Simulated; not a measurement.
What does this script print? It uses an electronic-structure code through its Python package.

`run_field.py`:
```python
"""Response of BrH5OSi2 to a pair of distant point charges."""

import dft as az
import numpy as np

BASIS_SET = "def2-SVPD"
FUNCTIONAL = "PBE"

geometry_ang = [
    ("O", (0.6047, 1.3354, -1.3648)),
    ("Si", (-0.1727, 0.8853, 0.036)),
    ("Si", (0.3022, -1.3075, 0.5469)),
    ("Br", (-2.2739, 1.1364, -0.2871)),
    ("H", (-0.0389, 1.4891, -2.1513)),
    ("H", (0.2525, 1.8197, 1.1246)),
    ("H", (1.8244, -1.4867, 0.7795)),
    ("H", (-0.0467, -2.203, -0.547)),
    ("H", (-0.3631, -1.7151, 1.8462)),
]
molecule = az.Crystal.molecule()
for symbol, xyz in geometry_ang:
    molecule = molecule.atom(symbol, xyz)

base = (
    molecule.calculation()
    .basis(gaussian=BASIS_SET)
    .functional(FUNCTIONAL)
    .forces()
)
# charges +q and -q at -R and +R make a nearly even field 2 k q / R^2 at the centre
centre = np.mean([site.position_ang for site in molecule.cartesian_sites], axis=0)
field = 2 * 14.399645 * 3.0 / 30.0 ** 2


def dipole(axis, sign):
    arm = 30.0 * np.eye(3)[axis]
    pair = [{"charge": sign * 3.0, "position_ang": (centre - arm).tolist()}, {"charge": -sign * 3.0, "position_ang": (centre + arm).tolist()}]
    deck = base.input().set(az.key.basis.gaussian.point_charges, pair)
    return np.array(az.Session.from_dict(deck).plan().execute().report["charge_distribution"]["dipole_moment_e_ang"])


print(f"field {field:.4f} V/A")
alpha = np.array([(dipole(axis, 1) - dipole(axis, -1)) / (2 * field) * 14.399645 for axis in range(3)])
print("polarisability tensor (A^3)")
print(np.array2string(alpha, precision=3, suppress_small=True))
print(f"mean {np.trace(alpha) / 3:.3f} A^3 = {np.trace(alpha) / 3 / 0.14818471:.2f} bohr^3")
```

`python run_field.py` gives:
```text
field 0.0960 V/A
polarisability tensor (A^3)
[[13.701 -1.516  0.54 ]
 [-1.491 13.393 -0.972]
 [ 0.524 -0.984 11.38 ]]
mean 12.825 A^3 = 86.55 bohr^3
```

The geometry is a force-field or estimated start, not a minimum of this method, and the basis set is short of its limit. The field of two point charges is only nearly even. It ran for 33 s on 1 thread of Arm Neoverse V2 (shared host), peak memory 0.28 GiB.

(Lines on the test bed's own set-up are left out of the output.)
